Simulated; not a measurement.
# ThP (zincblende): from the first guess to the electronic structure

Task: find the zero-pressure cell of ThP (zincblende) and describe its electrons. The start comes from a prototype table, not from a measured structure.

Program: an electronic-structure code. Level of theory: DFT PBE, scalar-relativistic, plane waves, PAW. These are calculated values, not measurements.

1 further run of the same task is left out (set aside as unsound or not needed).

## 1. Starting point

The structure is cubic, space group F-43m (No. 216). Conventional cell: a = 6.883 Å, b = 6.883 Å, c = 6.883 Å, α = 90.00°, β = 90.00°, γ = 90.00°. Around Th (site symmetry -43m) lie 4 P at 2.98 Å. Around P (site symmetry -43m) lie 4 Th at 2.98 Å.

Structure file:

```
Th P
1.0
     0.00000    3.44125    3.44125
     3.44125    0.00000    3.44125
     3.44125    3.44125    0.00000
Th P
1 1
Direct
  0.00000 0.00000 0.00000
  0.25000 0.25000 0.25000
```

## 2. The first run (PBE, 6×6×6 mesh)

input.yaml reads:

```yaml
crystal:
  lattice:
    - [0.0, 3.4412542749, 3.4412542749]
    - [3.4412542749, 0.0, 3.4412542749]
    - [3.4412542749, 3.4412542749, 0.0]
  atoms:
    - { symbol: Th, position: [0.0, 0.0, 0.0] }
    - { symbol: P, position: [0.25, 0.25, 0.25] }
basis:
  ecutwfc: 420
  ecutrho_ratio: 4
kpoints:
  mp_grid: { grid: [6, 6, 6] }
hamiltonian:
  xc: pbe
scf:
  occupations: { method: gaussian, width: 0.05 }
output:
  forces: true
  stress: true
  eigenvalues: true
```

Run with:

```bash
$ dft run input.yaml --threads 2 --pin off --max-ram 3072MiB --backend cpu --events-out ev --progress --plain --runs-dir out
```

Standard output, shortened:

```text
Warning: RAYON_NUM_THREADS=2 ignored (pool sized by the plan → 2); use --threads N
[...]
Pseudopotentials: kind: paw
Pseudopotential: Th, paw, valence charge 12, recommended cutoff 420 eV (normal), Th.paw
Pseudopotential: P, paw, valence charge 5, recommended cutoff 420 eV (normal), P.paw
Functional definition: PBE
[...]
Crystal: 2 atoms, lattice volume = 81.504 Å³
Basis set: ecut = 420 eV, 1639 PW (Γ), exchange–correlation on 72×72×72 points (8 copies of the dense FFT grid, shifted against one another)
Bands: 13, of which v1, the nominal top of the filled ones, is band 9 counted from 1 (8 counted from 0)
Symmetry: 24 space group operations
Space group: F-43m (ITA 216), of the structure as read, at distance tolerance 4.3e-5 Å
k-points: 16 of 216 (time reversal used)
[...]
SCF iter   1: F=—  HF=-13990.370204 eV  |F-HF|=—  |Δ(HF+E_count)|=         —  Δρ=5.32e-3  dr2=4.65e-2  ethr=1.77e-3  ⟨swp⟩=5.6  Hψ=1115  notcnv=0
[...]
SCF iter   6: F=-13990.363210 eV  HF=-13990.363210 eV  |F-HF|=5.65e-8  |Δ(HF+E_count)|=   1.97e-6  Δρ=9.09e-6  dr2=6.78e-8  ethr=5.88e-10  ⟨swp⟩=6.9  Hψ=1355  notcnv=0
[...]
SCF converged after 6 iterations
Free energy (F): -13990.363210 eV
[...]
E sigma→0 (E₀):  -13990.361428 eV
Entropy (-TS):   -0.003565 eV (-1.782 meV/atom)
Fermi energy:    7.150789 eV
[...]
--- Forces (eV/Å), atoms counted from 1 ---
  atom   1  Th     0.00000000     0.00000000    -0.00000000
  atom   2  P     -0.00000000     0.00000000     0.00000000
[...]
--- Stress (GPa, compression-positive) ---
       -8.996186       0.000000      -0.000000
       -0.000000      -8.996186       0.000000
       -0.000000       0.000000      -8.996186
  P = ⅓ Tr σ = -8.9962 GPa (-89.962 kbar)
--- Band table (eV; the first three rows and the last of 16) ---
  k-point 0: bands = ["-33.7623", "-11.4811", "-11.4811", "-11.4811", "-3.0156", "4.1858", "4.1858", "4.1858", "6.5065", "7.9852", "7.9852", "7.9852", "8.2785"]
[...]
```

Run time: 1.3 s. Hardware: 2 threads of Arm Neoverse V1, shared host; peak memory 0.34 GiB.

In short: volume 40.752 Å³/atom, pressure -9.00 GPa, no gap.

## 3. Next volume: 38.715 Å³/atom (PBE, 6×6×6 mesh)

Changes to input.yaml since step 2:

```diff
@@ -2,5 +2,5 @@
   lattice:
-    - [0.0, 3.4412542749, 3.4412542749]
-    - [3.4412542749, 0.0, 3.4412542749]
-    - [3.4412542749, 3.4412542749, 0.0]
+    - [0.0, 3.3829166613, 3.3829166613]
+    - [3.3829166613, 0.0, 3.3829166613]
+    - [3.3829166613, 3.3829166613, 0.0]
   atoms:
```

Run with:

```bash
$ dft run input.yaml --threads 2 --pin off --max-ram 3072MiB --backend cpu --events-out ev --progress --plain --runs-dir out
```

Standard output, shortened:

```text
Warning: RAYON_NUM_THREADS=2 ignored (pool sized by the plan → 2); use --threads N
[...]
[... 4 set-up lines as earlier in the session ...]
[...]
Crystal: 2 atoms, lattice volume = 77.429 Å³
Basis set: ecut = 420 eV, 1459 PW (Γ), exchange–correlation on 64×64×64 points (8 copies of the dense FFT grid, shifted against one another)
Bands: 13, of which v1, the nominal top of the filled ones, is band 9 counted from 1 (8 counted from 0)
[... 2 set-up lines as earlier in the session ...]
k-points: 16 of 216 (time reversal used)
[...]
SCF iter   1: F=—  HF=-13990.579053 eV  |F-HF|=—  |Δ(HF+E_count)|=         —  Δρ=4.97e-3  dr2=3.79e-2  ethr=1.77e-3  ⟨swp⟩=5.7  Hψ=1123  notcnv=0
[...]
SCF iter   7: F=-13990.572919 eV  HF=-13990.572919 eV  |F-HF|=4.35e-9  |Δ(HF+E_count)|=   1.02e-8  Δρ=2.23e-6  dr2=6.24e-9  ethr=5.88e-10  ⟨swp⟩=8.1  Hψ=1074  notcnv=0
[...]
SCF converged after 7 iterations
Free energy (F): -13990.572919 eV
[...]
E sigma→0 (E₀):  -13990.570914 eV
Entropy (-TS):   -0.004010 eV (-2.005 meV/atom)
Fermi energy:    7.654503 eV
[...]
--- Forces (eV/Å), atoms counted from 1 ---
  atom   1  Th     0.00000000     0.00000000     0.00000000
  atom   2  P     -0.00000000     0.00000000     0.00000000
[...]
--- Stress (GPa, compression-positive) ---
       -7.408509       0.000000      -0.000000
        0.000000      -7.408509       0.000000
       -0.000000       0.000000      -7.408509
  P = ⅓ Tr σ = -7.4085 GPa (-74.085 kbar)
--- Band table (eV; the first three rows and the last of 16) ---
  k-point 0: bands = ["-33.1052", "-10.8460", "-10.8460", "-10.8460", "-2.6405", "4.5749", "4.5749", "4.5749", "7.0334", "8.6026", "8.6026", "8.6026", "8.8553"]
[...]
```

Run time: 1.3 s. Hardware: 2 threads of Arm Neoverse V1, shared host; peak memory 0.33 GiB.

Read off: volume 38.715 Å³/atom, pressure -7.41 GPa, no gap.

## 4. Volume 36.779 Å³/atom (PBE, 6×6×6 mesh)

Changes to input.yaml since step 3:

```diff
@@ -2,5 +2,5 @@
   lattice:
-    - [0.0, 3.3829166613, 3.3829166613]
-    - [3.3829166613, 0.0, 3.3829166613]
-    - [3.3829166613, 3.3829166613, 0.0]
+    - [0.0, 3.3255680118, 3.3255680118]
+    - [3.3255680118, 0.0, 3.3255680118]
+    - [3.3255680118, 3.3255680118, 0.0]
   atoms:
```

Run with:

```bash
$ dft run input.yaml --threads 2 --pin off --max-ram 3072MiB --backend cpu --events-out ev --progress --plain --runs-dir out
```

Standard output, shortened:

```text
Warning: RAYON_NUM_THREADS=2 ignored (pool sized by the plan → 2); use --threads N
[...]
[... 4 set-up lines as earlier in the session ...]
[...]
Crystal: 2 atoms, lattice volume = 73.558 Å³
Basis set: ecut = 420 eV, 1459 PW (Γ), exchange–correlation on 64×64×64 points (8 copies of the dense FFT grid, shifted against one another)
Bands: 13, of which v1, the nominal top of the filled ones, is band 9 counted from 1 (8 counted from 0)
[... 1 set-up line as earlier in the session ...]
Space group: F-43m (ITA 216), of the structure as read, at distance tolerance 4.2e-5 Å
k-points: 16 of 216 (time reversal used)
[...]
SCF iter   1: F=—  HF=-13990.732911 eV  |F-HF|=—  |Δ(HF+E_count)|=         —  Δρ=4.48e-3  dr2=2.75e-2  ethr=1.77e-3  ⟨swp⟩=5.8  Hψ=1136  notcnv=0
[...]
SCF iter   7: F=-13990.728397 eV  HF=-13990.728397 eV  |F-HF|=1.71e-9  |Δ(HF+E_count)|=   1.70e-7  Δρ=3.65e-6  dr2=1.18e-8  ethr=5.88e-10  ⟨swp⟩=8.6  Hψ=1122  notcnv=0
[...]
SCF converged after 7 iterations
Free energy (F): -13990.728397 eV
[...]
E sigma→0 (E₀):  -13990.726268 eV
Entropy (-TS):   -0.004259 eV (-2.129 meV/atom)
Fermi energy:    8.180600 eV
[...]
--- Forces (eV/Å), atoms counted from 1 ---
  atom   1  Th     0.00000000     0.00000000     0.00000000
  atom   2  P     -0.00000000     0.00000000     0.00000000
[...]
--- Stress (GPa, compression-positive) ---
       -5.358089       0.000000      -0.000000
        0.000000      -5.358089       0.000000
       -0.000000       0.000000      -5.358089
  P = ⅓ Tr σ = -5.3581 GPa (-53.581 kbar)
--- Band table (eV; the first three rows and the last of 16) ---
  k-point 0: bands = ["-32.4220", "-10.1873", "-10.1873", "-10.1873", "-2.2456", "4.9837", "4.9837", "4.9837", "7.5797", "9.2423", "9.2423", "9.2423", "9.4308"]
[...]
```

It took 1.2 s on 2 threads of Arm Neoverse V1, shared host; peak memory 0.32 GiB.

Result: volume 36.779 Å³/atom, pressure -5.36 GPa, a metal on this mesh.

## 5. Stepping to 34.940 Å³/atom (PBE, 6×6×6 mesh)

Changes to input.yaml since step 4:

```diff
@@ -2,5 +2,5 @@
   lattice:
-    - [0.0, 3.3255680118, 3.3255680118]
-    - [3.3255680118, 0.0, 3.3255680118]
-    - [3.3255680118, 3.3255680118, 0.0]
+    - [0.0, 3.2691915612, 3.2691915612]
+    - [3.2691915612, 0.0, 3.2691915612]
+    - [3.2691915612, 3.2691915612, 0.0]
   atoms:
```

Run with:

```bash
$ dft run input.yaml --threads 2 --pin off --max-ram 3072MiB --backend cpu --events-out ev --progress --plain --runs-dir out
```

Standard output, shortened:

```text
Warning: RAYON_NUM_THREADS=2 ignored (pool sized by the plan → 2); use --threads N
[...]
[... 4 set-up lines as earlier in the session ...]
[...]
Crystal: 2 atoms, lattice volume = 69.880 Å³
Basis set: ecut = 420 eV, 1363 PW (Γ), exchange–correlation on 64×64×64 points (8 copies of the dense FFT grid, shifted against one another)
Bands: 13, of which v1, the nominal top of the filled ones, is band 9 counted from 1 (8 counted from 0)
[... 1 set-up line as earlier in the session ...]
Space group: F-43m (ITA 216), of the structure as read, at distance tolerance 4.1e-5 Å
k-points: 16 of 216 (time reversal used)
[...]
SCF iter   1: F=—  HF=-13990.825010 eV  |F-HF|=—  |Δ(HF+E_count)|=         —  Δρ=3.80e-3  dr2=1.58e-2  ethr=1.77e-3  ⟨swp⟩=5.8  Hψ=1154  notcnv=0
[...]
SCF iter   6: F=-13990.822989 eV  HF=-13990.822989 eV  |F-HF|=2.31e-8  |Δ(HF+E_count)|=   1.10e-6  Δρ=6.96e-6  dr2=3.53e-8  ethr=5.88e-10  ⟨swp⟩=8.8  Hψ=1219  notcnv=0
[...]
SCF converged after 6 iterations
Free energy (F): -13990.822989 eV
[...]
E sigma→0 (E₀):  -13990.820743 eV
Entropy (-TS):   -0.004493 eV (-2.247 meV/atom)
Fermi energy:    8.727506 eV
[...]
--- Forces (eV/Å), atoms counted from 1 ---
  atom   1  Th     0.00000000     0.00000000    -0.00000000
  atom   2  P     -0.00000000     0.00000000    -0.00000000
[...]
--- Stress (GPa, compression-positive) ---
       -2.763596       0.000000      -0.000000
       -0.000000      -2.763596       0.000000
       -0.000000       0.000000      -2.763596
  P = ⅓ Tr σ = -2.7636 GPa (-27.636 kbar)
--- Band table (eV; the first three rows and the last of 16) ---
  k-point 0: bands = ["-31.7099", "-9.5031", "-9.5031", "-9.5031", "-1.8286", "5.4135", "5.4135", "5.4135", "8.1465", "9.9061", "9.9061", "9.9061", "10.0279"]
[...]
```

Wall time 1.2 s (2 threads of Arm Neoverse V1, shared host); peak memory 0.32 GiB.

This gives: volume 34.940 Å³/atom, pressure -2.76 GPa, no gap.

## 6. Stepping to 33.432 Å³/atom (PBE, 6×6×6 mesh)

Changes to input.yaml since step 5:

```diff
@@ -2,5 +2,5 @@
   lattice:
-    - [0.0, 3.2691915612, 3.2691915612]
-    - [3.2691915612, 0.0, 3.2691915612]
-    - [3.2691915612, 3.2691915612, 0.0]
+    - [0.0, 3.2214779675, 3.2214779675]
+    - [3.2214779675, 0.0, 3.2214779675]
+    - [3.2214779675, 3.2214779675, 0.0]
   atoms:
```

Run with:

```bash
$ dft run input.yaml --threads 2 --pin off --max-ram 3072MiB --backend cpu --events-out ev --progress --plain --runs-dir out
```

Standard output, shortened:

```text
Warning: RAYON_NUM_THREADS=2 ignored (pool sized by the plan → 2); use --threads N
[...]
[... 4 set-up lines as earlier in the session ...]
[...]
Crystal: 2 atoms, lattice volume = 66.864 Å³
Basis set: ecut = 420 eV, 1291 PW (Γ), exchange–correlation on 64×64×64 points (8 copies of the dense FFT grid, shifted against one another)
Bands: 13, of which v1, the nominal top of the filled ones, is band 9 counted from 1 (8 counted from 0)
[... 2 set-up lines as earlier in the session ...]
k-points: 16 of 216 (time reversal used)
[...]
SCF iter   1: F=—  HF=-13990.851520 eV  |F-HF|=—  |Δ(HF+E_count)|=         —  Δρ=3.55e-3  dr2=1.09e-2  ethr=1.77e-3  ⟨swp⟩=5.8  Hψ=1152  notcnv=0
[...]
SCF iter   6: F=-13990.850398 eV  HF=-13990.850398 eV  |F-HF|=1.39e-8  |Δ(HF+E_count)|=   1.61e-6  Δρ=6.56e-6  dr2=2.23e-8  ethr=5.88e-10  ⟨swp⟩=6.7  Hψ=1304  notcnv=0
[...]
SCF converged after 6 iterations
Free energy (F): -13990.850398 eV
[...]
E sigma→0 (E₀):  -13990.847753 eV
Entropy (-TS):   -0.005290 eV (-2.645 meV/atom)
Fermi energy:    9.215008 eV
[...]
--- Forces (eV/Å), atoms counted from 1 ---
  atom   1  Th     0.00000000     0.00000000     0.00000000
  atom   2  P     -0.00000000     0.00000000    -0.00000000
[...]
--- Stress (GPa, compression-positive) ---
       -0.051573      -0.000000      -0.000000
       -0.000000      -0.051573       0.000000
       -0.000000       0.000000      -0.051573
  P = ⅓ Tr σ = -0.0516 GPa (-0.516 kbar)
--- Band table (eV; the first three rows and the last of 16) ---
  k-point 0: bands = ["-31.0763", "-8.8952", "-8.8952", "-8.8952", "-1.4506", "5.8008", "5.8008", "5.8008", "8.6504", "10.4949", "10.4949", "10.4949", "10.5588"]
[...]
```

Wall time 1.1 s (2 threads of Arm Neoverse V1, shared host); peak memory 0.32 GiB.

This gives: volume 33.432 Å³/atom, pressure -0.05 GPa, no gap.

## 7. The same volume on a finer mesh

Changes to input.yaml since step 6:

```diff
@@ -12,3 +12,3 @@
 kpoints:
-  mp_grid: { grid: [6, 6, 6] }
+  mp_grid: { grid: [10, 10, 10] }
 hamiltonian:
```

Run with:

```bash
$ dft run input.yaml --threads 2 --pin off --max-ram 3072MiB --backend cpu --events-out ev --progress --plain --runs-dir out
```

Standard output, shortened:

```text
Warning: RAYON_NUM_THREADS=2 ignored (pool sized by the plan → 2); use --threads N
[...]
[... 4 set-up lines as earlier in the session ...]
[...]
Crystal: 2 atoms, lattice volume = 66.864 Å³
Basis set: ecut = 420 eV, 1291 PW (Γ), exchange–correlation on 64×64×64 points (8 copies of the dense FFT grid, shifted against one another)
Bands: 13, of which v1, the nominal top of the filled ones, is band 9 counted from 1 (8 counted from 0)
[... 2 set-up lines as earlier in the session ...]
k-points: 47 of 1000 (time reversal used)
[...]
SCF iter   1: F=—  HF=-13990.857135 eV  |F-HF|=—  |Δ(HF+E_count)|=         —  Δρ=3.78e-3  dr2=1.20e-2  ethr=1.77e-3  ⟨swp⟩=5.7  Hψ=3371  notcnv=0
[...]
SCF iter   6: F=-13990.855634 eV  HF=-13990.855633 eV  |F-HF|=4.85e-8  |Δ(HF+E_count)|=   3.10e-6  Δρ=8.03e-6  dr2=3.35e-8  ethr=5.88e-10  ⟨swp⟩=7.2  Hψ=3914  notcnv=0
[...]
SCF converged after 6 iterations
Free energy (F): -13990.855634 eV
[...]
E sigma→0 (E₀):  -13990.854476 eV
Entropy (-TS):   -0.002314 eV (-1.157 meV/atom)
Fermi energy:    9.158289 eV
[...]
--- Forces (eV/Å), atoms counted from 1 ---
  atom   1  Th     0.00000000     0.00000000    -0.00000000
  atom   2  P     -0.00000000     0.00000000     0.00000000
[...]
--- Stress (GPa, compression-positive) ---
       -0.165664      -0.000000      -0.000000
       -0.000000      -0.165664       0.000000
       -0.000000       0.000000      -0.165664
  P = ⅓ Tr σ = -0.1657 GPa (-1.657 kbar)
--- Band table (eV; the first three rows and the last of 47) ---
  k-point 0: bands = ["-31.0888", "-8.9032", "-8.9032", "-8.9032", "-1.4505", "5.8005", "5.8005", "5.8005", "8.6467", "10.4843", "10.4843", "10.4843", "10.5568"]
[...]
```

It took 2.6 s on 2 threads of Arm Neoverse V1, shared host; peak memory 0.37 GiB.

Read off: volume 33.432 Å³/atom, pressure -0.17 GPa, metallic.

## 8. Volume 33.299 Å³/atom

Changes to input.yaml since step 7:

```diff
@@ -2,5 +2,5 @@
   lattice:
-    - [0.0, 3.2214779675, 3.2214779675]
-    - [3.2214779675, 0.0, 3.2214779675]
-    - [3.2214779675, 3.2214779675, 0.0]
+    - [0.0, 3.2171769237, 3.2171769237]
+    - [3.2171769237, 0.0, 3.2171769237]
+    - [3.2171769237, 3.2171769237, 0.0]
   atoms:
```

Run with:

```bash
$ dft run input.yaml --threads 2 --pin off --max-ram 3072MiB --backend cpu --events-out ev --progress --plain --runs-dir out
```

Standard output, shortened:

```text
Warning: RAYON_NUM_THREADS=2 ignored (pool sized by the plan → 2); use --threads N
[...]
[... 4 set-up lines as earlier in the session ...]
[...]
Crystal: 2 atoms, lattice volume = 66.597 Å³
Basis set: ecut = 420 eV, 1291 PW (Γ), exchange–correlation on 64×64×64 points (8 copies of the dense FFT grid, shifted against one another)
Bands: 13, of which v1, the nominal top of the filled ones, is band 9 counted from 1 (8 counted from 0)
[... 2 set-up lines as earlier in the session ...]
k-points: 47 of 1000 (time reversal used)
[...]
SCF iter   1: F=—  HF=-13990.857157 eV  |F-HF|=—  |Δ(HF+E_count)|=         —  Δρ=3.77e-3  dr2=1.17e-2  ethr=1.77e-3  ⟨swp⟩=5.7  Hψ=3361  notcnv=0
[...]
SCF iter   6: F=-13990.855687 eV  HF=-13990.855687 eV  |F-HF|=1.47e-8  |Δ(HF+E_count)|=   1.34e-6  Δρ=6.21e-6  dr2=1.74e-8  ethr=5.88e-10  ⟨swp⟩=8.9  Hψ=3632  notcnv=0
[...]
SCF converged after 6 iterations
Free energy (F): -13990.855687 eV
[...]
E sigma→0 (E₀):  -13990.854549 eV
Entropy (-TS):   -0.002276 eV (-1.138 meV/atom)
Fermi energy:    9.203209 eV
[...]
--- Forces (eV/Å), atoms counted from 1 ---
  atom   1  Th     0.00000000     0.00000000    -0.00000000
  atom   2  P     -0.00000000     0.00000000     0.00000000
[...]
--- Stress (GPa, compression-positive) ---
        0.105889      -0.000000      -0.000000
       -0.000000       0.105889       0.000000
       -0.000000       0.000000       0.105889
  P = ⅓ Tr σ = 0.1059 GPa (1.059 kbar)
--- Band table (eV; the first three rows and the last of 47) ---
  k-point 0: bands = ["-31.0300", "-8.8470", "-8.8470", "-8.8470", "-1.4151", "5.8365", "5.8365", "5.8365", "8.6933", "10.5389", "10.5389", "10.5389", "10.6059"]
[...]
```

Wall time 2.5 s (2 threads of Arm Neoverse V1, shared host); peak memory 0.37 GiB.

In short: volume 33.299 Å³/atom, pressure 0.11 GPa, no gap.

## 9. Next volume: 33.350 Å³/atom

Changes to input.yaml since step 8:

```diff
@@ -2,5 +2,5 @@
   lattice:
-    - [0.0, 3.2171769237, 3.2171769237]
-    - [3.2171769237, 0.0, 3.2171769237]
-    - [3.2171769237, 3.2171769237, 0.0]
+    - [0.0, 3.2188441688, 3.2188441688]
+    - [3.2188441688, 0.0, 3.2188441688]
+    - [3.2188441688, 3.2188441688, 0.0]
   atoms:
```

Run with:

```bash
$ dft run input.yaml --threads 2 --pin off --max-ram 3072MiB --backend cpu --events-out ev --progress --plain --runs-dir out
```

Standard output, shortened:

```text
Warning: RAYON_NUM_THREADS=2 ignored (pool sized by the plan → 2); use --threads N
[...]
[... 4 set-up lines as earlier in the session ...]
[...]
Crystal: 2 atoms, lattice volume = 66.701 Å³
Basis set: ecut = 420 eV, 1291 PW (Γ), exchange–correlation on 64×64×64 points (8 copies of the dense FFT grid, shifted against one another)
Bands: 13, of which v1, the nominal top of the filled ones, is band 9 counted from 1 (8 counted from 0)
[... 2 set-up lines as earlier in the session ...]
k-points: 47 of 1000 (time reversal used)
[...]
SCF iter   1: F=—  HF=-13990.857201 eV  |F-HF|=—  |Δ(HF+E_count)|=         —  Δρ=3.77e-3  dr2=1.18e-2  ethr=1.77e-3  ⟨swp⟩=5.7  Hψ=3369  notcnv=0
[...]
SCF iter   6: F=-13990.855721 eV  HF=-13990.855721 eV  |F-HF|=2.24e-8  |Δ(HF+E_count)|=   1.93e-6  Δρ=6.28e-6  dr2=1.97e-8  ethr=5.88e-10  ⟨swp⟩=6.5  Hψ=3796  notcnv=0
[...]
SCF converged after 6 iterations
Free energy (F): -13990.855721 eV
[...]
E sigma→0 (E₀):  -13990.854575 eV
Entropy (-TS):   -0.002291 eV (-1.145 meV/atom)
Fermi energy:    9.185773 eV
[...]
--- Forces (eV/Å), atoms counted from 1 ---
  atom   1  Th     0.00000000     0.00000000     0.00000000
  atom   2  P     -0.00000000     0.00000000    -0.00000000
[...]
--- Stress (GPa, compression-positive) ---
        0.000061       0.000000      -0.000000
       -0.000000       0.000061       0.000000
       -0.000000       0.000000       0.000061
  P = ⅓ Tr σ = 0.0001 GPa (0.001 kbar)
--- Band table (eV; the first three rows and the last of 47) ---
  k-point 0: bands = ["-31.0528", "-8.8688", "-8.8688", "-8.8688", "-1.4289", "5.8225", "5.8225", "5.8225", "8.6752", "10.5177", "10.5177", "10.5177", "10.5868"]
[...]
```

Wall time 2.5 s (2 threads of Arm Neoverse V1, shared host); peak memory 0.37 GiB.

Read off: volume 33.350 Å³/atom, pressure 0.00 GPa, a metal on this mesh.

## 10. The way to zero pressure

| step | level | mesh | relaxed | volume (Å³/atom) | pressure (GPa) |
| --- | --- | --- | --- | --- | --- |
| 2 | PBE | 6×6×6 | nothing | 40.752 | -9.00 |
| 3 | PBE | 6×6×6 | nothing | 38.715 | -7.41 |
| 4 | PBE | 6×6×6 | nothing | 36.779 | -5.36 |
| 5 | PBE | 6×6×6 | nothing | 34.940 | -2.76 |
| 6 | PBE | 6×6×6 | nothing | 33.432 | -0.05 |
| 7 | PBE | 10×10×10 | nothing | 33.432 | -0.17 |
| 8 | PBE | 10×10×10 | nothing | 33.299 | 0.11 |
| 9 | PBE | 10×10×10 | nothing | 33.350 | 0.00 |

The cell before and after:

| cell as typed | before | after | change |
| --- | --- | --- | --- |
| a (Å) | 4.867 | 4.552 | -6.5 % |
| b (Å) | 4.867 | 4.552 | -6.5 % |
| c (Å) | 4.867 | 4.552 | -6.5 % |
| volume (Å³/atom) | 40.752 | 33.350 | -18.2 % |
| shortest distance (Å) | 2.980 | 2.788 | -6.5 % |
| space group | F-43m | F-43m | same |

[end of part 1 of 2]
